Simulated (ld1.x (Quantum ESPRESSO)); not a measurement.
# F: generating and testing a PAW potential

Task: generate the file, and judge it by its errors in other configurations, its logarithmic derivatives, its ghosts and its cutoff.

Program: ld1.x (Quantum ESPRESSO) 7.5. Reference atom: PBE, scalar-relativistic, spherical and spin-unpolarised. All values are calculated.

## Step 1: The atom and the settings

Typed settings, in words:

```
element                 : fluorine (F, Z = 9)
type                    : PAW
frozen core             : [He]
valence charge          : 7
reference configuration : 2s2 2p5
partial waves           : 2s (bound): rcut 0.65, rcutus 0.75 bohr; 2s channel at -1.7 Ry: rcut 0.65, rcutus 0.75 bohr; 2p (bound): rcut 0.70, rcutus 0.90 bohr; 2p channel at 0.05 Ry: rcut 0.70, rcutus 0.90 bohr; 3d channel at 0.05 Ry: rcut 0.70, rcutus 0.80 bohr; 3d channel at 1.15 Ry: rcut 0.70, rcutus 0.80 bohr
local potential         : all-electron potential smoothed inside 0.65 bohr (lloc = -1)
core correction         : Bessel-smoothed model core inside 0.60 bohr
augmentation charge     : BESSEL, radius 0.60 bohr
```

The outer shells as boxes (Hund's rule for the drawing; the calculation is spin-unpolarised):

```
[He] core
2s [↑↓]
2p [↑↓][↑↓][↑ ]
```

An earlier all-electron run gives the scale for the radii.

All-electron outer shells of the reference configuration (PBE, scalar-relativistic, ld1.x):

| shell | level (eV) | outermost node (bohr) | outermost maximum (bohr) |
| --- | --- | --- | --- |
| 1s | -663.37 | – | 0.11 |
| 2s | -29.90 | 0.24 | 0.76 |
| 2p | -11.11 | – | 0.71 |

## Step 2: Generating the potential

Input file F.in:

```
 &input
   title='F', zed=9., rel=1, dft='PBE', iswitch=3,
   config='[He] 2s2 2p5 3d-2',
   nld=3, rlderiv=1.00, eminld=-4.0, emaxld=5.0, deld=0.02
 /
 &inputp
   pseudotype=3, lpaw=.true., tm=.true., lloc=-1, rcloc=0.65,
   nlcc=.true., new_core_ps=.true., rcore=0.60,
   which_augfun='BESSEL', rmatch_augfun=0.60,
   file_pseudopw='F.UPF', file_wfcaegen='ae.wfc', file_wfcncgen='nc.wfc', file_beta='beta', file_chi='chi', file_wfcusgen='us.wfc'
 /
6
2S  1  0   2.00   0.00  0.65  0.75  0.0
2S  1  0   0.00  -1.70  0.65  0.75  0.0
2P  2  1   5.00   0.00  0.70  0.90  0.0
2P  2  1   0.00   0.05  0.70  0.90  0.0
3D  3  2  -2.00   0.05  0.70  0.80  0.0
3D  3  2  -2.00   1.15  0.70  0.80  0.0
 &test
   configts(1)='2s2 2p5'
 /
```

Launch:

```
$ ld1.x < F.in > F.out
```

The output, F.out (without the banner and most projector matrices):

```text
     Program LD1 v.7.5
     --------------------------- All-electron run ----------------------------

     F
     scalar relativistic calculation

     atomic number is  9.00
     dft =PBE   lsd =0 sic =0 latt =0  beta=0.20 tr2=1.0E-14
     Exchange-correlation= PBE
                           (   1   4   3   4   0   0   0)
     mesh =1105 r(mesh) =  99.76081 a.u. xmin = -7.00 dx = 0.01250
     1 Ry =  13.60569312 eV, c = 137.03599908

     n l     nl                  e(Ry)          e(Ha)          e(eV)
     1 0     1S 1( 2.00)       -48.7570       -24.3785      -663.3734
     2 0     2S 1( 2.00)        -2.1976        -1.0988       -29.8996
     2 1     2P 1( 5.00)        -0.8167        -0.4083       -11.1117

     final scf error:  7.2E-15 reached in  26 iterations

     Etot =    -199.489330 Ry,     -99.744665 Ha,   -2714.190601 eV

     Ekin =     199.322998 Ry,      99.661499 Ha,    2711.927537 eV
     Encl =    -477.724055 Ry,    -238.862027 Ha,   -6499.766885 eV
     Eh   =      99.339620 Ry,      49.669810 Ha,    1351.584389 eV
     Exc  =     -20.427893 Ry,     -10.213946 Ha,    -277.935642 eV

     normalization and overlap integrals

     s(1S/1S) =  1.000000  <r> =   0.1763  <r2> =    0.0420  r(max) =   0.1139
     s(2S/2S) =  1.000000  <r> =   1.0034  <r2> =    1.2282  r(max) =   0.7617
     s(2P/2P) =  1.000000  <r> =   1.1050  <r2> =    1.6384  r(max) =   0.7066

     ------------------------ End of All-electron run ------------------------

     --------------------- Generating PAW atomic setup --------------------

      Generating local potential from pseudized AE potential:
      Matching radius rcloc =   0.6500

      Local pseudo, rcloc= 0.656 Estimated cut-off energy=    55.98 Ry

      Computing core charge for nlcc:

       r > 0.60 : true rho core
      Core charge pseudized with two Bessel functions
      Integrated core pseudo-charge :   0.23
      Wfc-us  2S rcutus= 0.743  Estimated cut-off energy=    79.97 Ry
      Wfc-us  2S rcutus= 0.743  Estimated cut-off energy=    80.79 Ry
      Wfc-us  2P rcutus= 0.907  Estimated cut-off energy=    92.71 Ry
      Wfc-us  2P rcutus= 0.907  Estimated cut-off energy=    95.38 Ry
      Wfc-us  3D rcutus= 0.801  Estimated cut-off energy=   158.13 Ry
      Wfc-us  3D rcutus= 0.801  Estimated cut-off energy=   159.05 Ry

     Required augmentation: BESSEL   radius:    0.600000
     Suggested rho cutoff for augmentation: 275.19 Ry

     Estimated PAW energy =  -59.076593 Ryd

     The PAW screened D coefficients
     3.00371     2.68564     0.00000     0.00000     0.00000     0.00000
     2.68564     2.40123     0.00000     0.00000     0.00000     0.00000
     0.00000     0.00000    -0.62780    -0.46715     0.00000     0.00000
     0.00000     0.00000    -0.46715    -0.34560     0.00000     0.00000
     0.00000     0.00000     0.00000     0.00000    -0.04131    -0.04431
     0.00000     0.00000     0.00000     0.00000    -0.04431    -0.04727

     The PAW descreened D coefficients (US)
     1.78764     1.59310     0.00000     0.00000     0.00000     0.00000
     1.59310     1.41970     0.00000     0.00000     0.00000     0.00000
     0.00000     0.00000     0.81178     0.67076     0.00000     0.00000
     0.00000     0.00000     0.67076     0.55268     0.00000     0.00000
     0.00000     0.00000     0.00000     0.00000    -0.12626    -0.12795
     0.00000     0.00000     0.00000     0.00000    -0.12795    -0.12950

     ------------------- End of pseudopotential generation -------------------

     [... the all-electron block is printed once more ...]


     Computing logarithmic derivative in   0.99655
     Computing logarithmic derivative in   0.99655
     Computing the partial wave expansion
     R is outside the sphere for l=    0 j= 0.00
     R is outside the sphere for l=    0 j= 0.00
     R is outside the sphere for l=    1 j= 0.00
     R is outside the sphere for l=    1 j= 0.00
     R is outside the sphere for l=    2 j= 0.00
     R is outside the sphere for l=    2 j= 0.00

     ---------------------- Testing the pseudopotential ----------------------

     F
     scalar relativistic calculation

     atomic number is  9.00   valence charge is  7.00
     dft = SLA  PW   PBX  PBC   lsd =0 sic =0 latt =0  beta=0.20 tr2=1.0E-14
     mesh =1105 r(mesh) =  99.76081 xmin = -7.00 dx = 0.01250

     n l     nl             e AE (Ry)        e PS (Ry)    De AE-PS (Ry)
     1 0     2S   1( 2.00)       -2.19758       -2.19764        0.00005
     2 1     2P   1( 5.00)       -0.81670       -0.81671        0.00002

     eps = 5.9E-16  iter =  4

     Etot =    -199.489330 Ry,     -99.744665 Ha,   -2714.190601 eV
     Etotps =   -59.076787 Ry,     -29.538394 Ha,    -803.780637 eV

     Ekin =      50.391462 Ry,      25.195731 Ha,     685.610772 eV
     Encl =    -131.495695 Ry,     -65.747848 Ha,   -1789.090074 eV
     Ehrt =      42.455335 Ry,      21.227667 Ha,     577.634256 eV
     Ecxc =     -20.427889 Ry,     -10.213945 Ha,    -277.935591 eV
     (Ecc =      -0.336323 Ry,      -0.168161 Ha,      -4.575907 eV)

     ---------------------- End of pseudopotential test ----------------------
```

Wall time 2.4 s (1 thread, shared host). This counts the later configuration tests of the new file too.

All-electron and pseudo partial waves u(r) = r·R(r), from the program's wave files:

| r (bohr) | 2p AE | 2p PS | 2s AE | 2s PS |
| --- | --- | --- | --- | --- |
| 0.045 | 0.0355 | 0.0116 | -0.3615 | 0.0900 |
| 0.090 | 0.1171 | 0.0458 | -0.4522 | 0.1796 |
| 0.135 | 0.2193 | 0.1003 | -0.3911 | 0.2680 |
| 0.180 | 0.3268 | 0.1721 | -0.2507 | 0.3549 |
| 0.225 | 0.4307 | 0.2567 | -0.0753 | 0.4395 |
| 0.270 | 0.5261 | 0.3495 | 0.1083 | 0.5212 |
| 0.315 | 0.6105 | 0.4454 | 0.2845 | 0.5994 |
| 0.360 | 0.6832 | 0.5395 | 0.4447 | 0.6733 |
| 0.405 | 0.7443 | 0.6275 | 0.5848 | 0.7420 |
| 0.450 | 0.7943 | 0.7058 | 0.7036 | 0.8050 |
| 0.495 | 0.8337 | 0.7718 | 0.8009 | 0.8613 |
| 0.540 | 0.8634 | 0.8243 | 0.8780 | 0.9104 |
| 0.585 | 0.8845 | 0.8629 | 0.9366 | 0.9514 |
| 0.630 | 0.8979 | 0.8883 | 0.9786 | 0.9838 |
| 0.675 | 0.9047 | 0.9021 | 1.0061 | 1.0072 |
| 0.720 | 0.9058 | 0.9063 | 1.0212 | 1.0212 |
| 0.765 | 0.9021 | 0.9032 | 1.0257 | 1.0257 |
| 0.810 | 0.8944 | 0.8951 | 1.0214 | 1.0214 |
| 0.855 | 0.8833 | 0.8835 | 1.0099 | 1.0099 |
| 0.900 | 0.8695 | 0.8695 | 0.9924 | 0.9924 |
| 0.945 | 0.8536 | 0.8536 | 0.9703 | 0.9703 |
| 0.990 | 0.8358 | 0.8358 | 0.9445 | 0.9445 |
| 1.035 | 0.8168 | 0.8168 | 0.9159 | 0.9159 |
| 1.080 | 0.7967 | 0.7967 | 0.8852 | 0.8852 |
| 1.125 | 0.7758 | 0.7758 | 0.8531 | 0.8531 |
| 1.170 | 0.7545 | 0.7545 | 0.8201 | 0.8201 |

## Step 3: Configuration tests

Input file F.test.in:

```
 &input
   title='F', zed=9., rel=1, dft='PBE', iswitch=2,
   config='[He] 2s2 2p5 3d-2'
 /
 &test
   file_pseudo='F.UPF', nconf=8,
   configts(1)='2s2 2p5',
   configts(2)='2s2 2p4',
   configts(3)='2s2 2p3',
   configts(4)='2s2 2p2',
   configts(5)='2s1 2p5',
   configts(6)='2s2 2p1',
   configts(7)='2s1 2p6',
   configts(8)='2s2 2p5.3'
 /
```

Launch:

```
$ ld1.x < F.test.in > F.test.out
```

F.test.out, the pseudopotential blocks:

```text
     ---------------------- Testing the pseudopotential ----------------------

     F
     scalar relativistic calculation

     atomic number is  9.00   valence charge is  7.00
     dft =SLA  PW   PBX  PBC   lsd =0 sic =0 latt =0  beta=0.20 tr2=1.0E-14
     mesh =1105 r(mesh) =  99.76081 xmin = -7.00 dx = 0.01250

     n l     nl             e AE (Ry)        e PS (Ry)    De AE-PS (Ry)
     1 0     2S   1( 2.00)       -2.19758       -2.19764        0.00005
     2 1     2P   1( 5.00)       -0.81670       -0.81671        0.00002

     eps = 5.9E-16  iter =  4

     Etot =    -199.489330 Ry,     -99.744665 Ha,   -2714.190600 eV
     Etotps =   -59.076787 Ry,     -29.538394 Ha,    -803.780637 eV

     Ekin =      50.391462 Ry,      25.195731 Ha,     685.610772 eV
     Encl =    -131.495695 Ry,     -65.747848 Ha,   -1789.090074 eV
     Ehrt =      42.455335 Ry,      21.227667 Ha,     577.634256 eV
     Ecxc =     -20.427889 Ry,     -10.213945 Ha,    -277.935591 eV
     (Ecc =      -0.336323 Ry,      -0.168161 Ha,      -4.575907 eV)

     ---------------------- End of pseudopotential test ----------------------

     ---------------------- Testing the pseudopotential ----------------------

     F
     [...]
     n l     nl             e AE (Ry)        e PS (Ry)    De AE-PS (Ry)
     1 0     2S   1( 2.00)       -3.48292       -3.48295        0.00003
     2 1     2P   1( 4.00)       -2.08065       -2.08062       -0.00004

     eps = 5.7E-15  iter =  9

     Etot =    -198.064175 Ry,     -99.032087 Ha,   -2694.800379 eV
     Etotps =   -57.651562 Ry,     -28.825781 Ha,    -784.389455 eV
     dEtot_ae =       1.425155 Ry
     dEtot_ps =       1.425226 Ry,   Delta E=      -0.000071 Ry

     [...]
     ---------------------- End of pseudopotential test ----------------------

     ---------------------- Testing the pseudopotential ----------------------

     F
     [...]
     n l     nl             e AE (Ry)        e PS (Ry)    De AE-PS (Ry)
     1 0     2S   1( 2.00)       -4.99731       -4.99751        0.00019
     2 1     2P   1( 3.00)       -3.60167       -3.60168        0.00000

     eps = 9.5E-17  iter =  9

     Etot =    -195.242940 Ry,     -97.621470 Ha,   -2656.415526 eV
     Etotps =   -54.830246 Ry,     -27.415123 Ha,    -746.003496 eV
     dEtot_ae =       4.246390 Ry
     dEtot_ps =       4.246542 Ry,   Delta E=      -0.000152 Ry

     [...]
     ---------------------- End of pseudopotential test ----------------------

     ---------------------- Testing the pseudopotential ----------------------

     F
     [...]
     n l     nl             e AE (Ry)        e PS (Ry)    De AE-PS (Ry)
     1 0     2S   1( 2.00)       -6.70364       -6.70444        0.00080
     2 1     2P   1( 2.00)       -5.34782       -5.34799        0.00017

     eps = 3.7E-15  iter =  7

     Etot =    -190.786158 Ry,     -95.393079 Ha,   -2595.777923 eV
     Etotps =   -50.373233 Ry,     -25.186616 Ha,    -685.362744 eV
     dEtot_ae =       8.703171 Ry
     dEtot_ps =       8.703555 Ry,   Delta E=      -0.000383 Ry

     [...]
     ---------------------- End of pseudopotential test ----------------------

     ---------------------- Testing the pseudopotential ----------------------

     F
     [...]
     n l     nl             e AE (Ry)        e PS (Ry)    De AE-PS (Ry)
     1 0     2S   1( 1.00)       -3.49542       -3.49550        0.00008
     2 1     2P   1( 5.00)       -2.08974       -2.08979        0.00005

     eps = 9.7E-16  iter =  7

     Etot =    -196.660171 Ry,     -98.330085 Ha,   -2675.697933 eV
     Etotps =   -56.247518 Ry,     -28.123759 Ha,    -765.286464 eV
     dEtot_ae =       2.829159 Ry
     dEtot_ps =       2.829270 Ry,   Delta E=      -0.000111 Ry

     [...]
     ---------------------- End of pseudopotential test ----------------------

     ---------------------- Testing the pseudopotential ----------------------

     F
     [...]
     n l     nl             e AE (Ry)        e PS (Ry)    De AE-PS (Ry)
     1 0     2S   1( 2.00)       -8.57765       -8.57930        0.00165
     2 1     2P   1( 1.00)       -7.29740       -7.29707       -0.00033

     eps = 6.4E-17  iter =  9

     Etot =    -184.479831 Ry,     -92.239915 Ha,   -2509.975963 eV
     Etotps =   -44.066674 Ry,     -22.033337 Ha,    -599.557640 eV
     dEtot_ae =      15.009499 Ry
     dEtot_ps =      15.010113 Ry,   Delta E=      -0.000614 Ry

     [...]
     ---------------------- End of pseudopotential test ----------------------

     ---------------------- Testing the pseudopotential ----------------------

     F
     [...]
     n l     nl             e AE (Ry)        e PS (Ry)    De AE-PS (Ry)
     1 0     2S   1( 1.00)       -2.23280       -2.23283        0.00002
     2 1     2P   1( 6.00)       -0.84819       -0.84822        0.00003

     eps = 5.2E-16  iter =  9

     Etot =    -198.106554 Ry,     -99.053277 Ha,   -2695.376983 eV
     Etotps =   -57.694001 Ry,     -28.847000 Ha,    -784.966873 eV
     dEtot_ae =       1.382775 Ry
     dEtot_ps =       1.382786 Ry,   Delta E=      -0.000011 Ry

     [...]
     ---------------------- End of pseudopotential test ----------------------

     ---------------------- Testing the pseudopotential ----------------------

     F
     [...]
     n l     nl             e AE (Ry)        e PS (Ry)    De AE-PS (Ry)
     1 0     2S   1( 2.00)       -1.86725       -1.86731        0.00006
     2 1     2P   1( 5.30)       -0.49676       -0.49679        0.00003

     eps = 6.7E-15  iter = 12

     Etot =    -199.685554 Ry,     -99.842777 Ha,   -2716.860368 eV
     Etotps =   -59.273036 Ry,     -29.636518 Ha,    -806.450734 eV
     dEtot_ae =      -0.196224 Ry
     dEtot_ps =      -0.196248 Ry,   Delta E=       0.000024 Ry

     [...]
     ---------------------- End of pseudopotential test ----------------------
```

Excitation and ionisation energies from 2s2 2p5, with the error of the potential.

```tsv
valence configuration	charge	ΔE all-electron (eV)	error AE − PS (meV)
2s2 2p4	+1	19.390	-1.0
2s2 2p3	+2	57.775	-2.1
2s2 2p2	+3	118.413	-5.2
2s1 2p5	+1	38.493	-1.5
2s2 2p1	+4	204.215	-8.4
2s1 2p6	0	18.814	-0.1
2s2 2p5.3	-0.3	-2.670	+0.3
```

## Step 4: Does it scatter like the atom?

Taken from the files of the generation run. The phase is arctan(r·u′/u) with u = r·R, unwrapped, with energies in Ry. A pole is an energy at which the radial function vanishes at the test radius. The pseudo phase is shifted by a multiple of π to meet the all-electron one at the reference energy. Levels narrower than the energy grid can be missing from the poles. Left out: d, where the overlap operator is not positive , so their phases aren't trusted. The last column is the largest difference on the grid between −1 and +1 Ry.

```tsv
channel	radius (bohr)	reference (Ry)	poles AE	poles PS	window around the reference with phases within 0.05 rad (Ry)	largest difference near zero (rad)
s	1.00	-2.20	none	none	the whole range	0.001
p	1.00	-0.82	4.54	4.54	the whole range	0.000
```

Phases (rad) along the scan:

```csv
E (Ry),s AE,s PS,p AE,p PS
-4.00,0.299,0.298,0.850,0.850
-3.52,0.085,0.085,0.763,0.763
-3.04,-0.156,-0.156,0.648,0.648
-2.56,-0.400,-0.400,0.495,0.495
-2.08,-0.622,-0.622,0.291,0.291
-1.60,-0.807,-0.807,0.031,0.030
-1.12,-0.955,-0.955,-0.268,-0.268
-0.64,-1.071,-1.071,-0.558,-0.558
-0.16,-1.163,-1.163,-0.802,-0.802
0.32,-1.237,-1.237,-0.989,-0.989
0.80,-1.297,-1.297,-1.130,-1.130
1.28,-1.346,-1.347,-1.236,-1.236
1.76,-1.388,-1.389,-1.317,-1.317
2.24,-1.424,-1.425,-1.382,-1.382
2.72,-1.454,-1.456,-1.435,-1.435
3.20,-1.482,-1.483,-1.478,-1.478
3.68,-1.506,-1.507,-1.516,-1.516
4.16,-1.527,-1.529,-1.548,-1.548
4.64,-1.547,-1.549,-1.576,-1.576
```

## Step 5: Plane-wave convergence, by spherical Bessel functions

A separate test, outside the generator: the pseudo-atom's Hamiltonian at the reference potential is diagonalised in spherical Bessel functions j_l(qr) that vanish at 20 bohr, with q² up to the cutoff.

No cutoffs are read. The overlap operator is not positive in d (lowest eigenvalue -1.413), so the test is not defined there. The ghost test is not conclusive.

## Step 6: Summary of results

```
                                                quantity                  value
                                                 cutoffs         not determined
                                            bound ghosts         not determined
                            largest test error (AE − PS)  -8.4 meV, for 2s2 2p1
largest phase difference near zero energy, channels read              0.001 rad
         lowest eigenvalue of the overlap (Bessel basis)             -1.413 (d)
```

The overlap operator is not positive definite in d, so a plane-wave run would break down once the basis is large enough. By total energies transferability is good: the largest error is 8.4 meV on 204.2 eV, for 2s2 2p1. No cutoffs are read. Ghosts could not be judged. Near zero energy the phases of the channels with partial waves that could be evaluated agree within 0.001 rad. These are tests on the free atom; a crystal test is still owed.
